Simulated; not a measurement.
**CaZr: what a guessed cell relaxes into**

The task: take a trial cell of CaZr to zero force and stress.

Method: DFT PBE, scalar-relativistic, plane waves, PAW.

## (1) The starting structure

It takes space group Fm-3m (No. 225, cubic). The conventional cell has a = 5.683 Å, b = 5.683 Å, c = 5.683 Å, α = 90.00°, β = 90.00°, γ = 90.00°. Ca (site symmetry m-3m) is surrounded by 6 Zr at 2.84 Å. Zr (site symmetry m-3m) has 6 Ca at 2.84 Å as nearest neighbours.

Coordinates:

```cif
data_structure
_symmetry_space_group_name_H-M 'Fm-3m'
_symmetry_Int_Tables_number 225
_cell_length_a 5.6826
_cell_length_b 5.6826
_cell_length_c 5.6826
_cell_angle_alpha 90.000
_cell_angle_beta 90.000
_cell_angle_gamma 90.000
_cell_volume 183.50
loop_
_atom_site_label
_atom_site_type_symbol
_atom_site_symmetry_multiplicity
_atom_site_Wyckoff_symbol
_atom_site_fract_x
_atom_site_fract_y
_atom_site_fract_z
_atom_site_occupancy
Ca1 Ca 4 b 0.50000 0.00000 0.00000 1
Zr1 Zr 4 a 0.00000 0.00000 0.00000 1
```

Recipe of the guess: random cell by space group and Wyckoff sites (Fm-3m, No. 225). Its size is a rough estimate.

## (2) A first look at the guess

Contents of input.yaml:

```yaml
crystal:
  lattice:
    - [0.0, 2.84130493, 2.84130493]
    - [2.84130493, 0.0, 2.84130493]
    - [2.84130493, 2.84130493, 0.0]
  atoms:
    - { symbol: Ca, position: [0.5, 0.5, 0.5] }
    - { symbol: Zr, position: [0.0, 0.0, 0.0] }
basis:
  ecutwfc: 420
kpoints:
  mp_grid: { grid: [6, 6, 6] }
hamiltonian:
  xc: pbe
scf:
  occupations: { method: gaussian, width: 0.1 }
  lower_state_search: "off"
output:
  forces: true
  stress: true
  eigenvalues: true
```

Run with:

```sh
> dft run input.yaml --threads 1 --pin off --max-ram 2048MiB --backend cpu --events-out ev --progress --plain --runs-dir out
```

Standard output, shortened:

```text
[...]
SCF converged after 7 iterations
Free energy (F): -5997.504053 eV
[...]
E sigma→0 (E₀):  -5997.496053 eV
Entropy (-TS):   -0.015999 eV (-8.000 meV/atom)
Fermi energy:    12.083180 eV
[...]
--- Forces (eV/Å), atoms counted from 1 ---
  atom   1  Ca     0.00000000    -0.00000000     0.00000000
  atom   2  Zr    -0.00000000     0.00000000     0.00000000
[...]
--- Stress (GPa, compression-positive) ---
       12.975930      -0.000000      -0.000000
       -0.000000      12.975930       0.000000
       -0.000000       0.000000      12.975930
  P = ⅓ Tr σ = 12.9759 GPa (129.759 kbar)
--- Band table (eV; the first three rows and the last of 16) ---
  k-point 0: bands = ["-36.9100", "-28.0210", "-15.0093", "-15.0093", "-15.0093", "-9.1110", "-9.1110", "-9.1110", "7.3349", "11.0562", "11.0562", "11.0562", "11.2506", "11.2506", "18.7957"]
[...]
```

Run time: 1 s. Hardware: 1 thread of Arm Neoverse V1, shared host; peak memory 0.28 GiB.

The probe gives pressure 13.0 GPa, largest force 0.00 eV/Å, gap on this mesh none (metal). A guess like this is first relaxed loosely on the coarse mesh.

## (3) A loose first relaxation

input.yaml, as its differences from that of step 2:

```diff
@@ -21 +21,6 @@
   eigenvalues: true
+relax:
+  adjacent_minimum: "off"
+  f_tol: 0.04
+  max_steps: 70
+  cell: { stress_tol: 0.4 }
```

Run with:

```sh
> dft run input.yaml --threads 1 --pin off --max-ram 2048MiB --backend cpu --events-out ev --progress --plain --runs-dir out
```

Standard output:

```text
Warning: RAYON_NUM_THREADS=1 ignored (pool sized by the plan → 1); use --threads N
Engine: dft, aarch64-unknown-linux-gnu
Pseudopotentials: kind: paw
Pseudopotential: Ca, paw, valence charge 10, recommended cutoff 420 eV (normal), Ca.paw
Pseudopotential: Zr, paw, valence charge 12, recommended cutoff 420 eV (normal), Zr.paw
Functional definition: PBE
  parameter kappa = 0.804
  parameter beta = 0.06672455060314922
  exchange = pbe_x(kappa = kappa, mu = beta*pi^2/3)
  correlation = pbe_c(beta = beta)
Crystal: 2 atoms, lattice volume = 45.876 Å³
Basis set: ecut = 420 eV, 893 PW (Γ), exchange–correlation on 54×54×54 points (8 copies of the dense FFT grid, shifted against one another)
Bands: 15, of which v1, the nominal top of the filled ones, is band 11 counted from 1 (10 counted from 0)
Symmetry: 48 space group operations
Space group: Fm-3m (ITA 225), of the structure as read, at distance tolerance 3.6e-5 Å
k-points: 16 of 216
Non-local potential: Ca, projectors of the file, l = 0: 3, l = 1: 2, l = 2: 2
Non-local potential: Zr, projectors of the file, l = 0: 3, l = 1: 2, l = 2: 2, l = 3: 2
PAW form: soft (Blöchl's): semilocal exchange-correlation on the pseudo side does not see the compensation charge
PAW one-centre angular grid: Ca, 110 points (default); XC on 64 Gauss nodes
PAW one-centre angular grid: Zr, 590 points (default); XC on 64 Gauss nodes
Initial density: superposition of atomic densities (neutral atoms: chi_scale 0, normalization atom), corrected by the library's trained network
Initial wavefunctions: pseudopotential atomic-orbital guess
Functional: x = pbe(κ = 0.804, μ = 0.2195149727645171), c = pbe(β = 0.06672455060314922)
SCF iter   1: F=—  HF=-5997.521732 eV  |F-HF|=—  |Δ(HF+E_count)|=         —  Δρ=1.17e-2  dr2=7.70e-2  ethr=1.77e-3  ⟨swp⟩=5.1  Hψ=1343  notcnv=0
preconditioner: auto → Kerker (q_TF=auto, 2.414 Å⁻¹)  [metal: Δε(μ)=0.093 eV  Ē_g=2.868 eV  σ=0.100 eV  W_gap=0.47  n_scr=14 (ndim 8)  ℏωp=13.4 eV  f_vac=0.000  D(μ)=2.90/eV (n_scr^D=26)]
SCF iter   2: F=—  HF=-5997.507509 eV  |F-HF|=—  |Δ(HF+E_count)|=   1.42e-2  Δρ=6.56e-3  dr2=1.89e-2  ethr=3.50e-4  ⟨swp⟩=1.3  Hψ=376  notcnv=0
SCF iter   3: F=—  HF=-5997.504141 eV  |F-HF|=—  |Δ(HF+E_count)|=   3.37e-3  Δρ=1.39e-3  dr2=9.17e-4  ethr=8.59e-5  ⟨swp⟩=2.0  Hψ=283  notcnv=0
SCF iter   4: F=—  HF=-5997.504063 eV  |F-HF|=—  |Δ(HF+E_count)|=   7.85e-5  Δρ=3.09e-4  dr2=4.85e-5  ethr=4.17e-6  ⟨swp⟩=2.0  Hψ=275  notcnv=0
SCF iter   5: F=—  HF=-5997.504053 eV  |F-HF|=—  |Δ(HF+E_count)|=   9.74e-6  Δρ=6.45e-5  dr2=1.37e-6  ethr=2.21e-7  ⟨swp⟩=2.0  Hψ=281  notcnv=0
SCF iter   6: F=—  HF=-5997.504053 eV  |F-HF|=—  |Δ(HF+E_count)|=   3.94e-8  Δρ=1.74e-5  dr2=1.02e-7  ethr=4.55e-10  ⟨swp⟩=5.9  Hψ=1221  notcnv=0
SCF iter   7: F=-5997.504053 eV  HF=-5997.504053 eV  |F-HF|=8.48e-10  |Δ(HF+E_count)|=   4.02e-8  Δρ=2.02e-6  dr2=1.06e-9  ethr=4.55e-10  ⟨swp⟩=4.0  Hψ=714  notcnv=0
SCF 1 converged in 7 iterations: F = -5997.504053 eV  dr2 = 1.06e-9
relax step   1: F+E_penalty+E_count = -5997.50405290 eV  Δ(F+E_penalty+E_count) = +0.000e0 eV  max|allowed force component| = 2.396e-29 eV/Å  Δτ_max = 0.0000 Å  P = +12.976 GPa  Ω = 45.876 Å³  (7 SCF iters, dr2 threshold 1.00e-7 eV, accepted)
Crystal: 2 atoms, lattice volume = 52.918 Å³
Basis set: ecut = 420 eV, 1037 PW (Γ), exchange–correlation on 54×54×54 points (8 copies of the dense FFT grid, shifted against one another)
Initial density: handed on by an earlier stage of this run
Initial wavefunctions: those handed on with the density
iter 1 solved again at ethr=6.17e-5 eV; its pass at ethr=3.10e-3 eV (dr2=1.36e-2 eV) is discarded
SCF iter   1: F=—  HF=-5997.886048 eV  |F-HF|=—  |Δ(HF+E_count)|=         —  Δρ=4.64e-3  dr2=1.41e-2  ethr=6.17e-5  ⟨swp⟩=1.0  Hψ=1548  notcnv=0
preconditioner: auto → Kerker (q_TF=auto, 2.357 Å⁻¹)  [metal: Δε(μ)=0.096 eV  Ē_g=2.563 eV  σ=0.100 eV  W_gap=0.44  n_scr=14 (ndim 8)  ℏωp=12.5 eV  f_vac=0.000  D(μ)=5.18/eV (n_scr^D=58)]
SCF iter   2: F=—  HF=-5997.883189 eV  |F-HF|=—  |Δ(HF+E_count)|=   2.86e-3  Δρ=2.36e-3  dr2=3.00e-3  ethr=6.17e-5  ⟨swp⟩=2.0  Hψ=288  notcnv=0
SCF iter   3: F=—  HF=-5997.882884 eV  |F-HF|=—  |Δ(HF+E_count)|=   3.04e-4  Δρ=6.79e-4  dr2=3.24e-4  ethr=1.36e-5  ⟨swp⟩=2.5  Hψ=368  notcnv=0
SCF iter   4: F=—  HF=-5997.882835 eV  |F-HF|=—  |Δ(HF+E_count)|=   4.94e-5  Δρ=1.03e-4  dr2=8.26e-6  ethr=1.47e-6  ⟨swp⟩=2.2  Hψ=309  notcnv=0
SCF iter   5: F=—  HF=-5997.882833 eV  |F-HF|=—  |Δ(HF+E_count)|=   2.05e-6  Δρ=2.99e-5  dr2=4.34e-7  ethr=3.76e-8  ⟨swp⟩=2.2  Hψ=303  notcnv=0
SCF iter   6: F=-5997.882833 eV  HF=-5997.882833 eV  |F-HF|=9.42e-9  |Δ(HF+E_count)|=   9.36e-8  Δρ=7.73e-6  dr2=2.41e-8  ethr=9.09e-10  ⟨swp⟩=5.2  Hψ=1136  notcnv=0
SCF 2 converged in 6 iterations: F = -5997.882833 eV  dr2 = 2.41e-8
relax step   2: F+E_penalty+E_count = -5997.88283301 eV  Δ(F+E_penalty+E_count) = -3.788e-1 eV  max|allowed force component| = 7.905e-30 eV/Å  Δτ_max = 0.0000 Å  P = +5.112 GPa  Ω = 52.918 Å³  energy of the carried Pulay correction = -4.374e-4 eV  (6 SCF iters, dr2 threshold 2.00e-7 eV, accepted)
Crystal: 2 atoms, lattice volume = 58.763 Å³
Basis set: ecut = 420 eV, 1139 PW (Γ), exchange–correlation on 54×54×54 points (8 copies of the dense FFT grid, shifted against one another)
iter 1 solved again at ethr=4.60e-5 eV; its pass at ethr=3.10e-3 eV (dr2=1.01e-2 eV) is discarded
SCF iter   1: F=—  HF=-5997.996438 eV  |F-HF|=—  |Δ(HF+E_count)|=         —  Δρ=3.09e-3  dr2=1.04e-2  ethr=4.60e-5  ⟨swp⟩=1.0  Hψ=1532  notcnv=0
preconditioner: auto → Kerker (q_TF=auto, 2.316 Å⁻¹)  [metal: Δε(μ)=0.039 eV  Ē_g=2.350 eV  σ=0.100 eV  W_gap=0.22  n_scr=14 (ndim 8)  ℏωp=11.9 eV  f_vac=0.000  D(μ)=6.05/eV (n_scr^D=64)]
SCF iter   2: F=—  HF=-5997.994104 eV  |F-HF|=—  |Δ(HF+E_count)|=   2.33e-3  Δρ=1.39e-3  dr2=1.64e-3  ethr=4.60e-5  ⟨swp⟩=1.9  Hψ=283  notcnv=0
SCF iter   3: F=—  HF=-5997.993909 eV  |F-HF|=—  |Δ(HF+E_count)|=   1.95e-4  Δρ=4.74e-4  dr2=1.36e-4  ethr=7.44e-6  ⟨swp⟩=2.1  Hψ=299  notcnv=0
SCF iter   4: F=—  HF=-5997.993911 eV  |F-HF|=—  |Δ(HF+E_count)|=   1.87e-6  Δρ=6.42e-5  dr2=3.36e-6  ethr=6.18e-7  ⟨swp⟩=2.6  Hψ=384  notcnv=0
SCF iter   5: F=-5997.993911 eV  HF=-5997.993911 eV  |F-HF|=3.14e-8  |Δ(HF+E_count)|=   3.12e-7  Δρ=1.23e-5  dr2=7.00e-8  ethr=9.09e-10  ⟨swp⟩=3.5  Hψ=1127  notcnv=0
SCF 3 converged in 5 iterations: F = -5997.993911 eV  dr2 = 7.00e-8
relax step   3: F+E_penalty+E_count = -5997.99391150 eV  Δ(F+E_penalty+E_count) = -1.111e-1 eV  max|allowed force component| = 7.691e-30 eV/Å  Δτ_max = 0.0000 Å  P = +1.249 GPa  Ω = 58.763 Å³  energy of the carried Pulay correction = -7.561e-4 eV  (5 SCF iters, dr2 threshold 2.00e-7 eV, accepted)
Crystal: 2 atoms, lattice volume = 60.938 Å³
Basis set: ecut = 420 eV, 1243 PW (Γ), exchange–correlation on 54×54×54 points (8 copies of the dense FFT grid, shifted against one another)
iter 1 solved again at ethr=5.31e-6 eV; its pass at ethr=3.10e-3 eV (dr2=1.17e-3 eV) is discarded
SCF iter   1: F=—  HF=-5998.003443 eV  |F-HF|=—  |Δ(HF+E_count)|=         —  Δρ=1.01e-3  dr2=1.21e-3  ethr=5.31e-6  ⟨swp⟩=1.1  Hψ=1521  notcnv=0
preconditioner: auto → Kerker (q_TF=auto, 2.302 Å⁻¹)  [metal: Δε(μ)=0.015 eV  Ē_g=2.288 eV  σ=0.100 eV  W_gap=0.09  n_scr=14 (ndim 8)  ℏωp=11.7 eV  f_vac=0.000  D(μ)=6.28/eV (n_scr^D=64)]
SCF iter   2: F=—  HF=-5998.003178 eV  |F-HF|=—  |Δ(HF+E_count)|=   2.65e-4  Δρ=4.53e-4  dr2=1.83e-4  ethr=5.31e-6  ⟨swp⟩=1.9  Hψ=283  notcnv=0
SCF iter   3: F=—  HF=-5998.003158 eV  |F-HF|=—  |Δ(HF+E_count)|=   1.99e-5  Δρ=1.69e-4  dr2=1.71e-5  ethr=8.31e-7  ⟨swp⟩=2.0  Hψ=289  notcnv=0
SCF iter   4: F=—  HF=-5998.003159 eV  |F-HF|=—  |Δ(HF+E_count)|=   9.55e-7  Δρ=1.97e-5  dr2=2.92e-7  ethr=7.78e-8  ⟨swp⟩=2.8  Hψ=407  notcnv=0
SCF iter   5: F=-5998.003159 eV  HF=-5998.003159 eV  |F-HF|=3.47e-9  |Δ(HF+E_count)|=   9.11e-8  Δρ=3.69e-6  dr2=5.54e-9  ethr=9.09e-10  ⟨swp⟩=5.1  Hψ=974  notcnv=0
SCF 4 converged in 5 iterations: F = -5998.003159 eV  dr2 = 5.54e-9
relax step   4: F+E_penalty+E_count = -5998.00315915 eV  Δ(F+E_penalty+E_count) = -9.248e-3 eV  max|allowed force component| = 1.170e-29 eV/Å  Δτ_max = 0.0000 Å  P = +0.155 GPa  Ω = 60.938 Å³  energy of the carried Pulay correction = -8.659e-4 eV  (5 SCF iters, dr2 threshold 2.00e-7 eV, accepted)
Basis set: ecut = 420 eV, 1243 PW (Γ), exchange–correlation on 60×60×60 points (8 copies of the dense FFT grid, shifted against one another)
Initial wavefunctions: pseudopotential atomic-orbital guess (no wavefunctions were taken with the density)
iter 1 solved again at ethr=3.41e-8 eV; its pass at ethr=3.10e-3 eV (dr2=7.51e-6 eV) is discarded
SCF iter   1: F=—  HF=-5998.005467 eV  |F-HF|=—  |Δ(HF+E_count)|=         —  Δρ=2.29e-4  dr2=3.30e-6  ethr=3.41e-8  ⟨swp⟩=3.0  Hψ=2176  notcnv=0
preconditioner: auto → Kerker (q_TF=auto, 2.302 Å⁻¹)  [metal: Δε(μ)=0.018 eV  Ē_g=2.293 eV  σ=0.100 eV  W_gap=0.10  n_scr=14 (ndim 8)  ℏωp=11.7 eV  f_vac=0.000  D(μ)=6.28/eV (n_scr^D=64)]
SCF iter   2: F=—  HF=-5998.005479 eV  |F-HF|=—  |Δ(HF+E_count)|=   1.19e-5  Δρ=1.21e-4  dr2=9.04e-7  ethr=1.50e-8  ⟨swp⟩=1.0  Hψ=240  notcnv=0
SCF iter   3: F=—  HF=-5998.005486 eV  |F-HF|=—  |Δ(HF+E_count)|=   6.71e-6  Δρ=3.77e-6  dr2=2.73e-9  ethr=4.11e-9  ⟨swp⟩=3.0  Hψ=437  notcnv=0
SCF iter   4: F=-5998.005486 eV  HF=-5998.005486 eV  |F-HF|=3.27e-10  |Δ(HF+E_count)|=   2.02e-9  Δρ=8.17e-7  dr2=1.43e-10  ethr=5.82e-12  ⟨swp⟩=4.2  Hψ=794  notcnv=0
SCF 5 converged in 4 iterations: F = -5998.005486 eV  dr2 = 1.43e-10
relax step   5: F+E_penalty+E_count = -5998.00548597 eV  Δ(F+E_penalty+E_count) = -2.327e-3 eV  max|allowed force component| = 1.039e-29 eV/Å  Δτ_max = 0.0000 Å  P = +0.215 GPa  Ω = 60.938 Å³  stress off target by 2.15e-1 GPa  SCF on the basis re-selected at this cell (its energy is not comparable with the rows above)  (4 SCF iters)
basis re-selected at this cell: Δ(F+E_penalty+E_count) = -2.327e-3 eV, ΔP = +0.060 GPa vs the last step (what re-selecting the basis moved, of the pressure what is left beyond the Pulay correction that the steps carried, after the strain that the cell walked since its last selection, with what the two solves' SCF thresholds leave and, on support functions, any second-order correction that the steps lacked; it is no measure of the basis error at this ecutwfc). The dense FFT grid was sized anew with the basis: this SCF ran on 30×30×30 points, the steps before it on 27×27×27, so part of this shift can come from that change (see relax.cell in the input reference). This SCF's stress stands 2.15e-1 GPa from its target on what of the cell is left free (relax.cell.stress_tol is 4.00e-1 GPa) and its largest allowed force component is 1.04e-29 eV/Å (relax.f_tol is 4.00e-2 eV/Å): within both
SCF converged after 4 iterations
Free energy (F): -5998.005486 eV
Harris-Foulkes:  -5998.005486 eV  (|F-HF|=3.27e-10)
Internal energy: -5997.974087 eV  (E = F + TS)
E sigma→0 (E₀):  -5997.989787 eV
Entropy (-TS):   -0.031399 eV (-15.699 meV/atom)
Fermi energy:    8.539345 eV
--- Per-component energies (eV) ---
  E_band       = -293.885086
  E_kinetic    = 609.590322
  E_local      = -1562.508226  (includes V_loc(G=0)·N_el)
  E_nonlocal   = 146.928578
  E_hartree    = 508.411911
  E_xc         = -296.375002
  E_vxc        = -358.802709  (∫ρ·V_xc dr)
  E_paw        = -3813.176044  (= ΣΔE_a)
  E_vpaw       = -145.916887  (= ΣTr[D̂ρ^β])
  E_aug_tail   = 0.000019  (compensation charges beyond the density's cutoff)
  E_ewald      = -1590.845644
  E_smearing   = -0.031399  (= −TS)
  E_closure    = -0.000000  (closes the sum)
  Σ components = -5998.005486   (vs F -5998.005486, Δ=0.00e0)
--- Forces (eV/Å), atoms counted from 1 ---
  atom   1  Ca     0.00000000     0.00000000     0.00000000
  atom   2  Zr     0.00000000     0.00000000     0.00000000
  max |Σ_I F_I| component: 2.55e-29 eV/Å
--- Stress (GPa, compression-positive) ---
        0.215002       0.000000       0.000000
        0.000000       0.215002       0.000000
        0.000000       0.000000       0.215002
  P = ⅓ Tr σ = 0.2150 GPa (2.150 kbar)
--- Band table (eV; the first three rows and the last of 16) ---
  k-point 0: bands = ["-40.8635", "-32.0680", "-18.8949", "-18.8949", "-18.8949", "-13.1229", "-13.1229", "-13.1229", "4.1427", "8.0754", "8.0754", "8.0754", "8.1284", "8.1284", "13.8799"]
  k-point 1: bands = ["-40.8630", "-32.0679", "-18.9001", "-18.8950", "-18.8950", "-13.1384", "-13.1295", "-13.1295", "4.5511", "7.9430", "8.2603", "8.2603", "8.3797", "8.3797", "13.2695"]
  k-point 2: bands = ["-40.8619", "-32.0678", "-18.9107", "-18.8952", "-18.8952", "-13.1690", "-13.1426", "-13.1426", "5.6423", "7.6999", "8.6232", "8.6232", "9.1860", "9.1860", "11.7752"]
  k-point 15: bands = ["-40.8608", "-32.0662", "-18.9294", "-18.9177", "-18.9036", "-13.1517", "-13.1438", "-13.1363", "7.2046", "7.5199", "8.0268", "8.6984", "9.0643", "10.3946", "10.9770"]
--- Relaxed structure (4 steps of the walk, 4 accepted, 1 SCFs on fresh bases) ---
  F+E_penalty+E_count = -5998.00548597 eV   max|allowed force component| = 1.039e-29 eV/Å   (the final SCF, on the basis selected at the relaxed cell)
  cell:  # Å, volume = 60.9379 Å³
    - [1.2021893390113032e-33, 3.1233386757879957, 3.1233386757879957]
    - [3.1233386757879957, 1.3263890323131333e-33, 3.1233386757879957]
    - [3.1233386757879957, 3.1233386757879957, 1.2961352608678156e-33]
  atoms:
    - { symbol: Ca, position: [0.5, 0.5, 0.5] }
    - { symbol: Zr, position: [2.82430372639334e-35, -1.977012608475318e-35, -3.106734099030116e-35] }
```

It took 5.2 s on 1 thread of Arm Neoverse V1, shared host; peak memory 0.31 GiB.

The steps of the relaxation:

| step | energy from step 1 (eV/cell) | largest force component (eV/Å) | pressure (GPa) | volume (Å³) |
| --- | --- | --- | --- | --- |
| 1 | 0.0000 | 0.0000 | 12.98 | 45.88 |
| 2 | -0.3788 | 0.0000 | 5.11 | 52.92 |
| 3 | -0.4899 | 0.0000 | 1.25 | 58.76 |
| 4 | -0.4991 | 0.0000 | 0.16 | 60.94 |
| 5 | -0.5014 | 0.0000 | 0.22 | 60.94 |

Step 1 is the start. Step 5 repeats the geometry before it on a plane-wave basis chosen anew for that cell, so its energy need not be comparable with the rows above.

Lengths and angles in the start's conventional setting:

|  | before | after | change |
| --- | --- | --- | --- |
| a (Å) | 5.683 | 6.247 | +9.9 % |
| b (Å) | 5.683 | 6.247 | +9.9 % |
| c (Å) | 5.683 | 6.247 | +9.9 % |
| volume (Å³/atom) | 22.94 | 30.47 | +32.8 % |
| shortest distance (Å) | 2.841 | 3.123 | +9.9 % |
| space group (0.01 Å) | Fm-3m | Fm-3m | same |

Forces and stress were held to the start's 48 operations: a distortion of lower symmetry was not tested.

[end of part 1 of 2]
